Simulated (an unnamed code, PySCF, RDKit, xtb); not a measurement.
# Which structure has the formula CH9GeSSi+?, part 3 of 3

Only the formula CH9GeSSi+ is given (charge +1). Aim: find the structure of lowest free energy at 200 K, then its properties.

xtb, the unnamed code and PySCF; isolated molecules. Earlier steps stand in the parts before.

## Step 15: Electronic excitations (TD-PBE0/def2-SVPD)

An in-house driver calls PySCF's response routines at TD-PBE0/def2-SVPD; it has no typed input.

What it wrote:

```text
coarse grid: 47576 points
cycle   1  E = -2806.8559403827  dE = -4.490e-01  |g| = 4.901e-01  |ddm| = 3.724e+00
cycle   2  E = -2806.8513012425  dE =  4.639e-03  |g| = 5.442e-01  |ddm| = 1.053e+00
cycle   3  E = -2806.9029751326  dE = -5.167e-02  |g| = 2.998e-02  |ddm| = 5.385e-01
cycle   4  E = -2806.9032190181  dE = -2.439e-04  |g| = 1.464e-02  |ddm| = 7.784e-02
cycle   5  E = -2806.9032780471  dE = -5.903e-05  |g| = 2.857e-03  |ddm| = 1.992e-02
cycle   6  E = -2806.9032802522  dE = -2.205e-06  |g| = 5.382e-04  |ddm| = 4.492e-03
final grid: 96272 points
cycle   7  E = -2806.9032640479  dE = -9.210e-08  |g| = 5.438e-04  |ddm| = 4.599e-03
cycle   8  E = -2806.9032640329  dE =  1.500e-08  |g| = 6.082e-04  |ddm| = 1.237e-03
cycle   9  E = -2806.9032641148  dE = -8.190e-08  |g| = 3.476e-05  |ddm| = 6.406e-04
cycle  10  E = -2806.9032641152  dE = -3.811e-10  |g| = 5.692e-06  |ddm| = 5.813e-05
converged SCF energy = -2806.9032641152

Static polarisability (au): isotropic 87.731, principal 71.465 78.794 112.932

Singlet excitations
state   eV       nm        f      main configurations
  1   6.8084    182.1   0.03649   H->L 0.77, H-1->L 0.19
  2   7.2048    172.1   0.05587   H-1->L 0.54, H->L+1 0.18, H->L 0.15
  3   7.4214    167.1   0.01284   H->L+1 0.52, H->L+2 0.33
  4   7.5785    163.6   0.09129   H->L+2 0.29, H-2->L 0.28, H-1->L 0.17
  5   7.6012    163.1   0.02875   H-2->L 0.54, H->L+2 0.21
  6   7.6403    162.3   0.00874   H-3->L 0.83
  7   7.9118    156.7   0.00260   H-1->L+1 0.85
  8   8.0445    154.1   0.00156   H-2->L+1 0.37, H-1->L+2 0.37

Triplet excitations (Tamm-Dancoff, eV): 6.1113 6.7066 6.7598
```

The roots found:

```
excited state  energy (eV)  strength
            1        6.808    0.0365
            2        7.205    0.0559
            3        7.421    0.0128
            4        7.579    0.0913
            5        7.601    0.0288
            6        7.640    0.0087
            7        7.912    0.0026
            8        8.044    0.0016
```

## Step 16: NMR shieldings (GIAO PBE0/pcSseg-1)

An in-house driver calls PySCF's response routines at GIAO PBE0/pcSseg-1; it has no typed input.

What it wrote:

```text
coarse grid: 47576 points
cycle   1  E = -2807.0651100521  dE = -4.902e-01  |g| = 9.188e-01  |ddm| = 3.147e+00
cycle   2  E = -2807.0484789325  dE =  1.663e-02  |g| = 9.354e-01  |ddm| = 1.073e+00
cycle   3  E = -2807.1403989390  dE = -9.192e-02  |g| = 7.335e-02  |ddm| = 6.163e-01
cycle   4  E = -2807.1411621893  dE = -7.633e-04  |g| = 2.280e-02  |ddm| = 7.990e-02
cycle   5  E = -2807.1413098002  dE = -1.476e-04  |g| = 2.768e-03  |ddm| = 2.668e-02
cycle   6  E = -2807.1413115696  dE = -1.769e-06  |g| = 1.023e-03  |ddm| = 3.337e-03
final grid: 96272 points
cycle   7  E = -2807.1413164317  dE = -3.811e-08  |g| = 1.019e-03  |ddm| = 2.297e-03
cycle   8  E = -2807.1413163706  dE =  6.104e-08  |g| = 1.122e-03  |ddm| = 1.807e-03
cycle   9  E = -2807.1413166954  dE = -3.248e-07  |g| = 7.707e-05  |ddm| = 9.464e-04
cycle  10  E = -2807.1413166970  dE = -1.623e-09  |g| = 7.961e-06  |ddm| = 8.038e-05
cycle  11  E = -2807.1413166971  dE = -2.137e-11  |g| = 2.767e-06  |ddm| = 1.175e-05
converged SCF energy = -2807.1413166971

GIAO shielding tensors (ppm)
atom      isotropic    diamagn.    paramagn.     s11        s22        s33       span
  0 C      188.341     253.717     -65.377    178.554    190.212    196.255     17.701
  1 Ge    1435.008    2758.229   -1323.221   1341.620   1394.492   1568.913    227.293
  2 S      687.178    1061.355    -374.177    606.840    666.299    788.394    181.553
  3 Si     341.514     880.601    -539.087    257.513    370.391    396.638    139.125
  4 H       30.084      24.507       5.576     25.116     26.187     38.948     13.832
  5 H       30.218      30.458      -0.240     25.313     28.236     37.103     11.790
  6 H       30.094      28.244       1.850     25.084     27.907     37.290     12.206
  7 H       26.038      29.544      -3.506     21.437     25.922     30.755      9.318
  8 H       26.151      28.890      -2.739     21.693     25.765     30.995      9.302
  9 H       28.649      32.313      -3.664     21.079     24.992     39.876     18.797
 10 H       25.687      28.199      -2.512     18.721     22.312     36.026     17.305
 11 H       25.699      27.588      -1.889     19.083     21.705     36.310     17.228
 12 H       25.476      27.398      -1.922     18.513     21.223     36.691     18.177
```

Isotropic shieldings, averaged over atoms that the bond graph makes equivalent (absolute, not shifts):

```
        atoms  shielding (ppm)
           C1            188.3
          Ge2           1435.0
           S3            687.2
          Si4            341.5
   H5, H6, H7            30.13
       H8, H9            26.09
          H10            28.65
H11, H12, H13            25.62
```

## Step 17: One electron fewer at the same geometry (PBE0/def2-SVPD)

input.yaml reads:

```yaml
crystal:
  periodic: [false, false, false]
  atoms:
    - {symbol: C, position_ang: [1.199207, 3.232930, -0.142019]}
    - {symbol: Ge, position_ang: [-1.552189, -1.133161, 1.336349]}
    - {symbol: S, position_ang: [0.399159, 0.138820, 0.847918]}
    - {symbol: Si, position_ang: [-0.299326, 2.288766, 0.432581]}
    - {symbol: H, position_ang: [0.908800, 4.281264, -0.290664]}
    - {symbol: H, position_ang: [1.582656, 2.857525, -1.096367]}
    - {symbol: H, position_ang: [2.002852, 3.209942, 0.600779]}
    - {symbol: H, position_ang: [-1.382949, 2.117134, -0.557390]}
    - {symbol: H, position_ang: [-0.812005, 2.617566, 1.777590]}
    - {symbol: H, position_ang: [0.603823, -0.285904, -0.419688]}
    - {symbol: H, position_ang: [-2.569489, -0.698437, 0.274460]}
    - {symbol: H, position_ang: [-1.837171, -0.655809, 2.762796]}
    - {symbol: H, position_ang: [-1.007424, -2.557308, 1.197790]}
basis:
  gaussian:
    orbitals: def2-SVPD
total_charge: 2
magnetization:
  spin_polarized: true
  initial_magnetization: 1
hamiltonian:
  xc: {name: PBE0}
```

Command:

```sh
$ dft run input.yaml --threads 2 --pin off --max-ram 4350MiB --events-out events.jsonl --progress --plain --runs-dir runs
```

What it wrote, shortened:

```text
Warning: RAYON_NUM_THREADS=2 ignored (pool sized by the plan → 2); use --threads N
[... 2 set-up lines as earlier in the session ...]
[...]
1709 factors; their error is unknown
[...]
mean field -76364.21357957 eV, -2806.3330875262 hartree, gradient 2.1e-5 eV, S^2 0.757893; 8 other end points of the search recorded, 0 dependent functions left out
reference -76364.21363195 eV, -2806.3330894509 hartree; 38, 37 occupied and 143, 144 virtual orbitals, 1709 factors
Total energy: -76364.21363195 eV, -2806.3330894509 hartree
```

Wall time 29 s (2 threads of Intel Xeon Platinum 8259CL at 2.50GHz (Skylake/Cascade Lake), shared host); peak memory 0.92 GiB.

Difference from the parent: 15.51 eV.

## Step 18: One electron more at the same geometry (PBE0/def2-SVPD)

input.yaml reads:

```yaml
basis:
  gaussian: {orbitals: def2-SVPD}
crystal:
  periodic: [false, false, false]
  atoms:
    - symbol: C
      position_ang: [1.199207, 3.232930, -0.142019]
    - symbol: Ge
      position_ang: [-1.552189, -1.133161, 1.336349]
    - symbol: S
      position_ang: [0.399159, 0.138820, 0.847918]
    - symbol: Si
      position_ang: [-0.299326, 2.288766, 0.432581]
    - symbol: H
      position_ang: [0.908800, 4.281264, -0.290664]
    - symbol: H
      position_ang: [1.582656, 2.857525, -1.096367]
    - symbol: H
      position_ang: [2.002852, 3.209942, 0.600779]
    - symbol: H
      position_ang: [-1.382949, 2.117134, -0.557390]
    - symbol: H
      position_ang: [-0.812005, 2.617566, 1.777590]
    - symbol: H
      position_ang: [0.603823, -0.285904, -0.419688]
    - symbol: H
      position_ang: [-2.569489, -0.698437, 0.274460]
    - symbol: H
      position_ang: [-1.837171, -0.655809, 2.762796]
    - symbol: H
      position_ang: [-1.007424, -2.557308, 1.197790]
total_charge: 0
magnetization: {spin_polarized: true, initial_magnetization: 1}
hamiltonian: {xc: pbe0}
scf: {lower_state_search: "off"}
```

Command:

```sh
$ dft run input.yaml --threads 2 --pin off --max-ram 4350MiB --events-out events.jsonl --progress --plain --runs-dir runs
```

What it wrote, shortened:

```text
Warning: RAYON_NUM_THREADS=2 ignored (pool sized by the plan → 2); use --threads N
[... 2 set-up lines as earlier in the session ...]
[...]
1709 factors; their error is unknown
[...]
mean field -76383.71316307 eV, -2807.0496840026 hartree, gradient 6.6e-6 eV, S^2 0.753781; 0 other end points of the search recorded, 0 dependent functions left out
reference -76383.71321995 eV, -2807.0496860926 hartree; 39, 38 occupied and 142, 143 virtual orbitals, 1709 factors
Total energy: -76383.71321995 eV, -2807.0496860926 hartree
Checks for a lower state left out: stability, starts, cluster_reference, orbital_swaps, neighbouring_geometries, increment
```

Wall time 8.7 s (2 threads of Intel Xeon Platinum 8259CL at 2.50GHz (Skylake/Cascade Lake), shared host); peak memory 0.75 GiB.

Parent less the species with the added electron: 3.99 eV.

## Step 19: The triplet at the same geometry (PBE0/def2-SVPD)

input.yaml reads:

```yaml
crystal:
  periodic: [false, false, false]
  atoms:
    - {symbol: C, position_ang: [1.199207, 3.232930, -0.142019]}
    - {symbol: Ge, position_ang: [-1.552189, -1.133161, 1.336349]}
    - {symbol: S, position_ang: [0.399159, 0.138820, 0.847918]}
    - {symbol: Si, position_ang: [-0.299326, 2.288766, 0.432581]}
    - {symbol: H, position_ang: [0.908800, 4.281264, -0.290664]}
    - {symbol: H, position_ang: [1.582656, 2.857525, -1.096367]}
    - {symbol: H, position_ang: [2.002852, 3.209942, 0.600779]}
    - {symbol: H, position_ang: [-1.382949, 2.117134, -0.557390]}
    - {symbol: H, position_ang: [-0.812005, 2.617566, 1.777590]}
    - {symbol: H, position_ang: [0.603823, -0.285904, -0.419688]}
    - {symbol: H, position_ang: [-2.569489, -0.698437, 0.274460]}
    - {symbol: H, position_ang: [-1.837171, -0.655809, 2.762796]}
    - {symbol: H, position_ang: [-1.007424, -2.557308, 1.197790]}
basis:
  gaussian:
    orbitals: def2-SVPD
total_charge: 1
magnetization:
  spin_polarized: true
  initial_magnetization: 2
hamiltonian:
  xc: pbe0
```

Command:

```sh
$ dft run input.yaml --threads 2 --pin off --max-ram 4350MiB --events-out events.jsonl --progress --plain --runs-dir runs
```

What it wrote, shortened:

```text
Warning: RAYON_NUM_THREADS=2 ignored (pool sized by the plan → 2); use --threads N
[... 2 set-up lines as earlier in the session ...]
[...]
1709 factors; their error is unknown
[...]
mean field -76373.46363669 eV, -2806.6730208555 hartree, gradient 2.1e-5 eV, S^2 2.007960; 6 other end points of the search recorded, 0 dependent functions left out
reference -76373.46369348 eV, -2806.6730229424 hartree; 39, 37 occupied and 142, 144 virtual orbitals, 1709 factors
Total energy: -76373.46369348 eV, -2806.6730229424 hartree
```

Wall time 26 s (2 threads of Intel Xeon Platinum 8259CL at 2.50GHz (Skylake/Cascade Lake), shared host); peak memory 0.86 GiB.

It lies 6.26 eV above the singlet.

## Step 20: Outcome

What follows sums up all 3 parts.

| quantity | value |
| --- | --- |
| lowest structure found | C[SiH2][SH+][GeH3], singlet, C1 |
| next finalist | C[SiH2][SH+][GeH3], singlet, 0.8 kcal/mol higher in G |
| share at equilibrium, among the finalists | 88.2 % |
| funnel | 42 starts, 41 minima at GFN2-xTB, 19 screening runs, 6 relaxed, 4 ranked |
| harmonic wavenumbers, lowest and highest (B3LYP/6-31G*) | 31 and 3152 cm⁻¹ |
| rotational constants, same geometry | 0.2594, 0.02972, 0.02753 cm⁻¹ |
| HOMO energy (PBE0/def2-SVPD) | -13.64 eV |
| LUMO energy (PBE0/def2-SVPD) | -5.61 eV |
| HOMO–LUMO gap (PBE0/def2-SVPD) | 8.04 eV |
| lowest excitation (TD-PBE0/def2-SVPD) | 6.81 eV (f = 0.036) |
| strongest of the states computed, same level | 7.58 eV (f = 0.091) |
| lowest triplet excitation, same level, Tamm-Dancoff | 6.11 eV |
| vertical ionisation energy | 15.51 eV |
| vertical recombination energy (electron added) | 3.99 eV |
| vertical triplet less singlet | +6.26 eV |

The lowest structure found is `C[SiH2][SH+][GeH3]`. The next finalist is drawn with the same bonds. At 0.8 kcal/mol the two aren't resolved. HF/STO-3G, r2SCAN-D4/def2-SVP, B3LYP/6-31G*, HF/def2-SVP and MP2/def2-SVP already put its bonding pattern lowest among the structures in one piece; GFN2-xTB favours the singlet [CH3][GeH2][SH+][SiH3]. 6 minima inside the window were never screened. The search is not exhaustive (a finite list of starts, one conformer a finalist), so a lower isomer can't be ruled out. Patterns outside the rules of the enumeration were met only by chance.
